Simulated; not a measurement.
# SnS5: a trial structure relaxed, part 3 of 4

The task: take a trial cell of SnS5 to zero force and stress.

DFT PBE, scalar-relativistic, plane waves, PAW. The steps go on from the part before.

## Step 4: Relaxation on the finer mesh

The end of the coarse run is made exact in the group found at a tolerance of 0.06 Å and reduced to its primitive cell.

input.yaml reads:

```yaml
crystal:
  lattice:
    - [5.8890356654, 0.0, 0.0]
    - [-2.9445178327, 5.1000544901, 0.0]
    - [0.0, 0.0, 3.8873880457]
  atoms:
    - { symbol: Sn, position: [0.0, 0.0, 0.0] }
    - { symbol: S, position: [0.3333333333, 0.6666666667, 0.0] }
    - { symbol: S, position: [0.6666666667, 0.3333333333, 0.0] }
    - { symbol: S, position: [0.5, 0.0, 0.5] }
    - { symbol: S, position: [0.5, 0.5, 0.5] }
    - { symbol: S, position: [0.0, 0.5, 0.5] }
basis:
  ecutwfc: 420
kpoints:
  mp_grid: { grid: [6, 6, 10] }
hamiltonian:
  xc: pbe
scf:
  occupations: { method: gaussian, width: 0.1 }
output:
  forces: true
  stress: true
  eigenvalues: true
  write_density: true
  write_potential: true
  elf: true
  volumetric_format: npy
relax:
  adjacent_minimum: "off"
  f_tol: 0.01
  max_steps: 80
  cell: { stress_tol: 0.05 }
```

On the command line:

```sh
$ dft run input.yaml --threads 1 --pin off --max-ram 2560MiB --backend cpu --events-out ev --progress --plain --runs-dir out
```

Output:

```text
Warning: RAYON_NUM_THREADS=1 ignored (pool sized by the plan → 1); use --threads N
Engine: dft, x86_64-unknown-linux-gnu
Pseudopotentials: kind: paw
Pseudopotential: Sn, paw, valence charge 14, recommended cutoff 420 eV (normal), Sn.paw
Pseudopotential: S, paw, valence charge 6, recommended cutoff 420 eV (normal), S.paw
Functional definition: PBE
  parameter kappa = 0.804
  parameter beta = 0.06672455060314922
  exchange = pbe_x(kappa = kappa, mu = beta*pi^2/3)
  correlation = pbe_c(beta = beta)
Crystal: 6 atoms, lattice volume = 116.755 Å³
Basis set: ecut = 420 eV, 2281 PW (Γ), exchange–correlation on 80×80×54 points (8 copies of the dense FFT grid, shifted against one another)
Bands: 28, of which v1, the nominal top of the filled ones, is band 22 counted from 1 (21 counted from 0)
Symmetry: 24 space group operations
Space group: P6/mmm (ITA 191), of the structure as read, at distance tolerance 4.9e-5 Å
k-points: 42 of 360
Non-local potential: Sn, projectors of the file, l = 0: 2, l = 1: 2, l = 2: 2, l = 3: 2
Non-local potential: S, projectors of the file, l = 0: 2, l = 1: 2, l = 2: 2
PAW form: soft (Blöchl's): semilocal exchange-correlation on the pseudo side does not see the compensation charge
PAW one-centre angular grid: Sn, 590 points (default); XC on 64 Gauss nodes
PAW one-centre angular grid: S, 110 points (default); XC on 64 Gauss nodes
Initial density: superposition of atomic densities (neutral atoms: chi_scale 0, normalization atom), corrected by the library's trained network
Initial wavefunctions: pseudopotential atomic-orbital guess
Functional: x = pbe(κ = 0.804, μ = 0.2195149727645171), c = pbe(β = 0.06672455060314922)
SCF iter   1: F=—  HF=-10530.060869 eV  |F-HF|=—  |Δ(HF+E_count)|=         —  Δρ=5.43e-3  dr2=9.83e-2  ethr=1.77e-3  ⟨swp⟩=7.9  Hψ=5568  notcnv=0
preconditioner: auto → Kerker (q_TF=auto, 2.319 Å⁻¹)  [metal: Δε(μ)=0.018 eV  Ē_g=11.522 eV  σ=0.100 eV  W_gap=0.10  n_scr=26 (ndim 8)  ℏωp=22.8 eV  f_vac=0.000  D(μ)=2.20/eV (n_scr^D=8)]
SCF iter   2: F=—  HF=-10530.045707 eV  |F-HF|=—  |Δ(HF+E_count)|=   1.52e-2  Δρ=3.27e-3  dr2=4.40e-2  ethr=2.23e-4  ⟨swp⟩=1.0  Hψ=1512  notcnv=0
SCF iter   3: F=—  HF=-10530.036427 eV  |F-HF|=—  |Δ(HF+E_count)|=   9.28e-3  Δρ=5.32e-4  dr2=5.85e-4  ethr=1.00e-4  ⟨swp⟩=2.2  Hψ=1449  notcnv=0  defer=1
SCF iter   4: F=—  HF=-10530.036307 eV  |F-HF|=—  |Δ(HF+E_count)|=   1.20e-4  Δρ=1.48e-4  dr2=4.50e-5  ethr=1.33e-6  ⟨swp⟩=2.3  Hψ=1911  notcnv=0  defer=3
SCF iter   5: F=—  HF=-10530.036211 eV  |F-HF|=—  |Δ(HF+E_count)|=   9.53e-5  Δρ=4.11e-5  dr2=1.88e-6  ethr=1.02e-7  ⟨swp⟩=2.0  Hψ=1900  notcnv=0  defer=9
SCF iter   6: F=—  HF=-10530.036211 eV  |F-HF|=—  |Δ(HF+E_count)|=   3.31e-7  Δρ=1.09e-5  dr2=1.60e-7  ethr=4.27e-9  ⟨swp⟩=2.4  Hψ=1946  notcnv=0  defer=9
SCF iter   7: F=-10530.036211 eV  HF=-10530.036211 eV  |F-HF|=9.15e-10  |Δ(HF+E_count)|=   3.16e-8  Δρ=2.73e-6  dr2=1.44e-8  ethr=2.27e-10  ⟨swp⟩=11.9  Hψ=8213  notcnv=0
SCF 1 converged in 7 iterations: F = -10530.036211 eV  dr2 = 1.44e-8
relax step   1: F+E_penalty+E_count = -10530.03621113 eV  Δ(F+E_penalty+E_count) = +0.000e0 eV  max|allowed force component| = 2.776e-17 eV/Å  Δτ_max = 0.0000 Å  P = +0.386 GPa  Ω = 116.755 Å³  (7 SCF iters, dr2 threshold 1.00e-7 eV, accepted)
Crystal: 6 atoms, lattice volume = 120.044 Å³
Basis set: ecut = 420 eV, 2311 PW (Γ), exchange–correlation on 80×80×54 points (8 copies of the dense FFT grid, shifted against one another)
Initial density: handed on by an earlier stage of this run
Initial wavefunctions: those handed on with the density
iter 1 solved again at ethr=2.63e-4 eV; its pass at ethr=3.10e-3 eV (dr2=1.16e-1 eV) is discarded
SCF iter   1: F=—  HF=-10530.298378 eV  |F-HF|=—  |Δ(HF+E_count)|=         —  Δρ=7.06e-3  dr2=1.16e-1  ethr=2.63e-4  ⟨swp⟩=1.0  Hψ=7173  notcnv=0
preconditioner: auto → Kerker (q_TF=auto, 2.308 Å⁻¹)  [metal: Δε(μ)=0.007 eV  Ē_g=7.875 eV  σ=0.100 eV  W_gap=0.04  n_scr=26 (ndim 8)  ℏωp=19.8 eV  f_vac=0.000  D(μ)=5.13/eV (n_scr^D=44)]
SCF iter   2: F=—  HF=-10530.283500 eV  |F-HF|=—  |Δ(HF+E_count)|=   1.49e-2  Δρ=3.98e-3  dr2=4.06e-2  ethr=2.63e-4  ⟨swp⟩=1.0  Hψ=1176  notcnv=0
SCF iter   3: F=—  HF=-10530.275549 eV  |F-HF|=—  |Δ(HF+E_count)|=   7.95e-3  Δρ=5.62e-4  dr2=6.88e-4  ethr=9.22e-5  ⟨swp⟩=2.5  Hψ=1703  notcnv=0
SCF iter   4: F=—  HF=-10530.275476 eV  |F-HF|=—  |Δ(HF+E_count)|=   7.38e-5  Δρ=1.27e-4  dr2=2.21e-5  ethr=1.56e-6  ⟨swp⟩=2.5  Hψ=1741  notcnv=0
SCF iter   5: F=—  HF=-10530.275492 eV  |F-HF|=—  |Δ(HF+E_count)|=   1.65e-5  Δρ=3.93e-5  dr2=2.57e-6  ethr=5.03e-8  ⟨swp⟩=2.1  Hψ=1896  notcnv=0
SCF iter   6: F=-10530.275493 eV  HF=-10530.275493 eV  |F-HF|=4.89e-9  |Δ(HF+E_count)|=   9.57e-7  Δρ=7.26e-6  dr2=6.45e-8  ethr=1.36e-9  ⟨swp⟩=10.6  Hψ=8954  notcnv=0
SCF 2 converged in 6 iterations: F = -10530.275493 eV  dr2 = 6.45e-8
relax step   2: F+E_penalty+E_count = -10530.27549298 eV  Δ(F+E_penalty+E_count) = -2.393e-1 eV  max|allowed force component| = 2.313e-18 eV/Å  Δτ_max = 0.0000 Å  P = -0.601 GPa  Ω = 120.044 Å³  energy of the carried Pulay correction = -2.295e-4 eV  (6 SCF iters, dr2 threshold 6.00e-7 eV, accepted)
Crystal: 6 atoms, lattice volume = 117.578 Å³
Basis set: ecut = 420 eV, 2285 PW (Γ), exchange–correlation on 80×80×54 points (8 copies of the dense FFT grid, shifted against one another)
iter 1 solved again at ethr=6.23e-4 eV; its pass at ethr=3.10e-3 eV (dr2=2.74e-1 eV) is discarded
SCF iter   1: F=—  HF=-10530.569794 eV  |F-HF|=—  |Δ(HF+E_count)|=         —  Δρ=8.43e-3  dr2=2.72e-1  ethr=6.23e-4  ⟨swp⟩=1.0  Hψ=6810  notcnv=0
preconditioner: auto → Kerker (q_TF=auto, 2.316 Å⁻¹)  [metal: Δε(μ)=0.015 eV  Ē_g=11.754 eV  σ=0.100 eV  W_gap=0.08  n_scr=26 (ndim 8)  ℏωp=22.7 eV  f_vac=0.000  D(μ)=4.20/eV (n_scr^D=32)]
SCF iter   2: F=—  HF=-10530.529531 eV  |F-HF|=—  |Δ(HF+E_count)|=   4.03e-2  Δρ=3.72e-3  dr2=5.49e-2  ethr=6.19e-4  ⟨swp⟩=1.0  Hψ=1177  notcnv=0
SCF iter   3: F=—  HF=-10530.518860 eV  |F-HF|=—  |Δ(HF+E_count)|=   1.07e-2  Δρ=1.24e-3  dr2=4.20e-3  ethr=1.25e-4  ⟨swp⟩=1.1  Hψ=1195  notcnv=0
SCF iter   4: F=—  HF=-10530.518250 eV  |F-HF|=—  |Δ(HF+E_count)|=   6.10e-4  Δρ=3.92e-4  dr2=2.64e-4  ethr=9.55e-6  ⟨swp⟩=2.4  Hψ=1918  notcnv=0  defer=1
SCF iter   5: F=—  HF=-10530.518342 eV  |F-HF|=—  |Δ(HF+E_count)|=   9.17e-5  Δρ=8.78e-5  dr2=9.64e-6  ethr=6.01e-7  ⟨swp⟩=2.7  Hψ=2122  notcnv=0  defer=1
SCF iter   6: F=—  HF=-10530.518347 eV  |F-HF|=—  |Δ(HF+E_count)|=   5.35e-6  Δρ=2.58e-5  dr2=1.86e-6  ethr=2.19e-8  ⟨swp⟩=2.0  Hψ=2009  notcnv=0
SCF iter   7: F=-10530.518347 eV  HF=-10530.518347 eV  |F-HF|=3.69e-8  |Δ(HF+E_count)|=   7.94e-8  Δρ=6.96e-6  dr2=1.08e-7  ethr=1.36e-9  ⟨swp⟩=11.8  Hψ=8840  notcnv=0
SCF 3 converged in 7 iterations: F = -10530.518347 eV  dr2 = 1.08e-7
relax step   3: F+E_penalty+E_count = -10530.51834702 eV  Δ(F+E_penalty+E_count) = -2.429e-1 eV  max|allowed force component| = 4.626e-18 eV/Å  Δτ_max = 0.0000 Å  P = +1.064 GPa  Ω = 117.578 Å³  energy of the carried Pulay correction = -4.126e-5 eV  (7 SCF iters, dr2 threshold 6.00e-7 eV, accepted)
[... from here on, the SCF cycles and remarks between the steps are left out ...]
relax step   4: F+E_penalty+E_count = -10530.74292724 eV  Δ(F+E_penalty+E_count) = -2.246e-1 eV  max|allowed force component| = 5.474e-17 eV/Å  Δτ_max = 0.0000 Å  P = +2.001 GPa  Ω = 117.354 Å³  energy of the carried Pulay correction = -1.432e-5 eV  (6 SCF iters, dr2 threshold 6.00e-7 eV, accepted)
relax step   5: F+E_penalty+E_count = -10530.79335925 eV  Δ(F+E_penalty+E_count) = -5.043e-2 eV  max|allowed force component| = 8.172e-17 eV/Å  Δτ_max = 0.0000 Å  P = -1.316 GPa  Ω = 125.240 Å³  energy of the carried Pulay correction = -5.665e-4 eV  (6 SCF iters, dr2 threshold 6.00e-7 eV, accepted)
relax step   6: F+E_penalty+E_count = -10530.81000509 eV  Δ(F+E_penalty+E_count) = -1.665e-2 eV  max|allowed force component| = 1.642e-16 eV/Å  Δτ_max = 0.0000 Å  P = +0.120 GPa  Ω = 121.870 Å³  energy of the carried Pulay correction = -3.332e-4 eV  (6 SCF iters, dr2 threshold 6.00e-7 eV, accepted)
relax step   7: F+E_penalty+E_count = -10530.80995319 eV  Δ(F+E_penalty+E_count) = +5.190e-5 eV  max|allowed force component| = 9.869e-17 eV/Å  Δτ_max = 0.0000 Å  P = -0.089 GPa  Ω = 122.175 Å³  energy of the carried Pulay correction = -3.553e-4 eV  (4 SCF iters, dr2 threshold 1.54e-7 eV, rejected (line search))
relax step   8: F+E_penalty+E_count = -10530.81015558 eV  Δ(F+E_penalty+E_count) = -1.505e-4 eV  max|allowed force component| = 2.591e-16 eV/Å  Δτ_max = 0.0000 Å  P = +0.002 GPa  Ω = 122.053 Å³  energy of the carried Pulay correction = -3.464e-4 eV  (7 SCF iters, accepted)
relax step   9: F+E_penalty+E_count = -10530.81510859 eV  Δ(F+E_penalty+E_count) = -4.953e-3 eV  max|allowed force component| = 2.853e-16 eV/Å  Δτ_max = 0.0000 Å  P = +0.065 GPa  Ω = 122.053 Å³  stress off target by 1.04e-1 GPa  SCF on the basis re-selected at this cell (its energy is not comparable with the rows above)  (6 SCF iters)
relax step  10: F+E_penalty+E_count = -10530.81518462 eV  Δ(F+E_penalty+E_count) = -7.604e-5 eV  max|allowed force component| = 8.943e-17 eV/Å  Δτ_max = 0.0000 Å  P = +0.000 GPa  Ω = 122.230 Å³  energy of the carried Pulay correction = -1.160e-5 eV  (4 SCF iters, dr2 threshold 2.71e-8 eV, accepted)
iter 1 solved again at ethr=2.27e-7 eV; its pass at ethr=3.10e-3 eV (dr2=1.00e-4 eV) is discarded
SCF iter   1: F=—  HF=-10530.815063 eV  |F-HF|=—  |Δ(HF+E_count)|=         —  Δρ=3.45e-6  dr2=1.70e-8  ethr=2.27e-7  ⟨swp⟩=3.1  Hψ=8665  notcnv=0
eigensolver tolerance schedule: the retry pair's looser diagonalisation over-reported the residual by 5890.17 of it (diagonalisation noise at 0.76 of the residual, at the tolerance the schedule requests for it); recorded, not acted on — ethr = c·dr2/N_el stays at c = 1.0e-1
preconditioner: auto → Kerker (q_TF=auto, 2.301 Å⁻¹)  [metal: Δε(μ)=0.014 eV  Ē_g=8.118 eV  σ=0.100 eV  W_gap=0.08  n_scr=32 (ndim 8)  ℏωp=19.6 eV  f_vac=0.000  D(μ)=3.07/eV (n_scr^D=14)]
SCF iter   2: F=—  HF=-10530.815197 eV  |F-HF|=—  |Δ(HF+E_count)|=   1.35e-4  Δρ=2.60e-6  dr2=1.02e-8  ethr=3.86e-11  ⟨swp⟩=3.1  Hψ=2513  notcnv=0
SCF iter   3: F=—  HF=-10530.815197 eV  |F-HF|=—  |Δ(HF+E_count)|=  7.35e-10  Δρ=1.25e-6  dr2=3.40e-9  ethr=2.33e-11  ⟨swp⟩=2.4  Hψ=1996  notcnv=0
SCF iter   4: F=—  HF=-10530.815197 eV  |F-HF|=—  |Δ(HF+E_count)|=  7.40e-10  Δρ=5.26e-7  dr2=4.02e-10  ethr=7.73e-12  ⟨swp⟩=2.6  Hψ=1810  notcnv=0
SCF iter   5: F=—  HF=-10530.815197 eV  |F-HF|=—  |Δ(HF+E_count)|=  7.09e-11  Δρ=3.53e-7  dr2=9.94e-11  ethr=1.00e-12  ⟨swp⟩=2.6  Hψ=1990  notcnv=0
SCF iter   6: F=-10530.815197 eV  HF=-10530.815197 eV  |F-HF|=1.27e-11  |Δ(HF+E_count)|=  2.73e-11  Δρ=1.29e-7  dr2=1.52e-11  ethr=1.00e-12  ⟨swp⟩=5.7  Hψ=4969  notcnv=0
SCF 11 converged in 6 iterations: F = -10530.815197 eV  dr2 = 1.52e-11
relax step  11: F+E_penalty+E_count = -10530.81519739 eV  Δ(F+E_penalty+E_count) = -1.277e-5 eV  max|allowed force component| = 8.943e-17 eV/Å  Δτ_max = 0.0000 Å  P = +0.000 GPa  Ω = 122.230 Å³  stress off target by 7.87e-4 GPa  SCF on the basis re-selected at this cell (its energy is not comparable with the rows above)  (6 SCF iters)
basis re-selected at this cell: Δ(F+E_penalty+E_count) = -1.277e-5 eV, ΔP = -0.000 GPa vs the last step (what re-selecting the basis moved, of the pressure what is left beyond the Pulay correction that the steps carried, after the strain that the cell walked since its last selection, with what the two solves' SCF thresholds leave and, on support functions, any second-order correction that the steps lacked; it is no measure of the basis error at this ecutwfc). This SCF's stress stands 7.87e-4 GPa from its target on what of the cell is left free (relax.cell.stress_tol is 5.00e-2 GPa) and its largest allowed force component is 8.94e-17 eV/Å (relax.f_tol is 1.00e-2 eV/Å): within both
SCF converged after 6 iterations
Free energy (F): -10530.815197 eV
Harris-Foulkes:  -10530.815197 eV  (|F-HF|=1.27e-11)
Internal energy: -10530.799869 eV  (E = F + TS)
E sigma→0 (E₀):  -10530.807533 eV
Entropy (-TS):   -0.015328 eV (-2.555 meV/atom)
Fermi energy:    8.067481 eV
--- Per-component energies (eV) ---
  E_band       = -91.587682
  E_kinetic    = 707.703304
  E_local      = -1431.971151  (includes V_loc(G=0)·N_el)
  E_nonlocal   = 113.779267
  E_hartree    = 710.209632
  E_xc         = -863.938863
  E_vxc        = -527.542404  (∫ρ·V_xc dr)
  E_paw        = -7133.384125  (= ΣΔE_a)
  E_vpaw       = -373.975991  (= ΣTr[D̂ρ^β])
  E_aug_tail   = 0.000008  (compensation charges beyond the density's cutoff)
  E_ewald      = -2633.197942
  E_smearing   = -0.015328  (= −TS)
  E_closure    = 0.000000  (closes the sum)
  Σ components = -10530.815197   (vs F -10530.815197, Δ=0.00e0)
--- Forces (eV/Å), atoms counted from 1 ---
  atom   1  Sn     0.00000000    -0.00000000     0.00000000
  atom   2  S     -0.00000000     0.00000000    -0.00000000
  atom   3  S     -0.00000000    -0.00000000     0.00000000
  atom   4  S      0.00000000     0.00000000     0.00000000
  atom   5  S     -0.00000000    -0.00000000     0.00000000
  atom   6  S      0.00000000     0.00000000     0.00000000
  max |Σ_I F_I| component: 1.85e-17 eV/Å
--- Stress (GPa, compression-positive) ---
        0.000787       0.000000       0.000000
        0.000000       0.000787      -0.000000
       -0.000000      -0.000000      -0.000628
  P = ⅓ Tr σ = 0.0003 GPa (0.003 kbar)
--- Band table (eV; the first three rows and the last of 42) ---
  k-point 0: bands = ["-14.2960", "-14.2960", "-14.2463", "-14.1527", "-14.1527", "-8.7830", "-6.5255", "-5.3001", "-5.3001", "-1.0276", "0.4417", "1.5415", "1.5415", "3.5074", "5.0665", "5.0665", "5.6932", "6.5443", "6.5443", "6.8296", "6.8296", "6.8691", "6.9061", "10.0847", "10.0847", "11.0944", "11.0944", "11.3707"]
  k-point 1: bands = ["-14.2954", "-14.2954", "-14.2295", "-14.1582", "-14.1582", "-8.6644", "-6.4304", "-5.2124", "-5.2124", "-1.3380", "0.4416", "1.6634", "1.6634", "3.6915", "4.2734", "5.1663", "5.1663", "5.2142", "5.2142", "6.9226", "7.9429", "7.9429", "8.3751", "9.9860", "9.9860", "10.5320", "10.5320", "10.8956"]
  k-point 2: bands = ["-14.2939", "-14.2939", "-14.1854", "-14.1725", "-14.1725", "-8.3105", "-6.1572", "-4.9629", "-4.9629", "-2.2583", "0.6934", "2.0273", "2.0273", "2.5449", "3.7268", "3.7268", "4.1483", "5.4465", "5.4465", "7.0685", "8.9028", "8.9028", "8.9054", "8.9054", "9.6028", "10.2076", "10.2181", "10.2181"]
  k-point 41: bands = ["-14.2899", "-14.2899", "-14.2100", "-14.2100", "-14.0688", "-5.6269", "-5.6269", "-5.1453", "-5.1453", "-4.1047", "0.7570", "1.8088", "1.8088", "2.4336", "2.4336", "2.7694", "4.2698", "5.0300", "5.8237", "6.2182", "6.2182", "7.4904", "8.8251", "8.8251", "9.6384", "9.6384", "9.7383", "10.4646"]
--- Relaxed structure (9 steps of the walk, 8 accepted, 2 SCFs on fresh bases) ---
  F+E_penalty+E_count = -10530.81519739 eV   max|allowed force component| = 8.943e-17 eV/Å   (the final SCF, on the basis selected at the relaxed cell)
  cell:  # Å, volume = 122.2301 Å³
    - [6.564245565017993, -3.26761170011929e-36, 1.6243903905324616e-33]
    - [-3.2821227825089965, 5.684803415984917, 5.488932282459894e-33]
    - [1.5062839313848115e-33, 4.802875671046909e-33, 3.275503406911982]
  atoms:
    - { symbol: Sn, position: [3.3593283360442306e-35, -1.570832939867174e-34, -6.880136849954366e-37] }
    - { symbol: S, position: [0.3333333333333333, 0.6666666666666667, -6.468109804537724e-35] }
    - { symbol: S, position: [0.6666666666666667, 0.3333333333333333, 7.156224285091861e-35] }
    - { symbol: S, position: [0.5, -3.2780320114089605e-34, 0.49999999999999994] }
    - { symbol: S, position: [0.5, 0.49999999999999994, 0.49999999999999994] }
    - { symbol: S, position: [-2.7755575615628914e-17, 0.49999999999999994, 0.49999999999999994] }
```

It took 59 s on 1 thread of Intel Xeon 6975P-C (Granite Rapids), shared host; peak memory 0.5 GiB.

The steps of the relaxation:

```csv
step,energy from step 1 (eV/cell),largest force component (eV/Å),pressure (GPa),volume (Å³)
1,0.0000,0.0000,0.39,116.76
2,-0.2393,0.0000,-0.60,120.04
3,-0.4821,0.0000,1.06,117.58
4,-0.7067,0.0000,2.00,117.35
5,-0.7571,0.0000,-1.32,125.24
6,-0.7738,0.0000,0.12,121.87
7,-0.7737,0.0000,-0.09,122.17
8,-0.7739,0.0000,0.00,122.05
9,-0.7789,0.0000,0.06,122.05
10,-0.7790,0.0000,0.00,122.23
11,-0.7790,0.0000,0.00,122.23
```

Step 1 is the start. Steps 9, 11 each repeat the geometry before them on a plane-wave basis chosen anew, so the energy can jump there without any move. Step 7 was tried and not accepted.

|  | before | after | change |
| --- | --- | --- | --- |
| a (Å) | 5.889 | 6.564 | +11.5 % |
| b (Å) | 5.889 | 6.564 | +11.5 % |
| c (Å) | 3.887 | 3.276 | -15.7 % |
| volume (Å³/atom) | 19.46 | 20.37 | +4.7 % |
| shortest distance (Å) | 2.582 | 2.505 | -3.0 % |
| space group (0.01 Å) | P6/mmm | P6/mmm | same |

Forces and stress were held to the start's 24 operations: a distortion of lower symmetry was not tested.

Density in a lattice plane of the grid's cell (edges 6.56 and 6.56 Å, at 0.000 of the third edge), which holds Sn and S.

Ten even steps from '0' (0.05 e/Å³) to '9' (16.48 e/Å³):
```
530000000000000000000135
100000000000000000000012
000000000000000000000000
000000000000000000000000
000000000000000000000000
000000000000000000000000
000000000000000000000000
000000000000000000000000
000000000000000000000000
000000000000000000000000
000000000000000000000000
000000000000000000000000
000000000000000000000000
000000000000000000000000
000000000000000000000000
000000000000000000000000
000000000000000000000000
121000000000000000000000
553100000000000000000003
962000000000000000000026
```
Columns run along the first of these edges and rows up along the second, over one cell in 24 and 20 even steps from the bottom left corner. Atoms in the plane (fractional): Sn at (0.00, 1.00), S at (0.33, 0.67), S at (0.67, 0.33).

ELF in the same plane.

Values, 12 rows by 12 columns:
```
0.13 0.34 0.24 0.05 0.09 0.16 0.16 0.08 0.05 0.24 0.35 0.13
0.33 0.24 0.06 0.22 0.61 0.75 0.61 0.20 0.05 0.24 0.33 0.35
0.14 0.05 0.22 0.76 0.70 0.73 0.76 0.21 0.05 0.13 0.24 0.24
0.05 0.09 0.61 0.70 0.01 0.70 0.61 0.09 0.05 0.05 0.05 0.05
0.05 0.16 0.75 0.73 0.70 0.74 0.17 0.06 0.09 0.21 0.20 0.08
0.06 0.16 0.61 0.76 0.61 0.17 0.06 0.17 0.61 0.76 0.61 0.16
0.05 0.08 0.20 0.21 0.09 0.06 0.17 0.74 0.70 0.73 0.75 0.16
0.05 0.05 0.05 0.05 0.05 0.09 0.61 0.70 0.01 0.70 0.61 0.09
0.14 0.24 0.24 0.13 0.05 0.21 0.76 0.73 0.70 0.76 0.22 0.05
0.33 0.35 0.33 0.24 0.05 0.20 0.61 0.75 0.61 0.22 0.06 0.24
0.13 0.13 0.35 0.24 0.05 0.08 0.16 0.16 0.09 0.05 0.24 0.34
0.00 0.13 0.33 0.14 0.05 0.05 0.06 0.05 0.05 0.14 0.33 0.13
```
Columns run along the first of these edges and rows up along the second, over one cell in 12 and 12 even steps from the bottom left corner. Atoms in the plane (fractional): Sn at (0.00, 1.00), S at (0.33, 0.67), S at (0.67, 0.33).

Both are smooth fields of the valence electrons: close to the nuclei they are not physical.

Maxima of ELF outside the ion cores: 0.94 beside S, off the lines to its neighbours, 0.9 Å from S; 0.85 in the shell around S, 0.8 Å from S; 0.53 on the Sn–Sn line, 1.5 Å from Sn.

(Continued in part 4 of 4.)
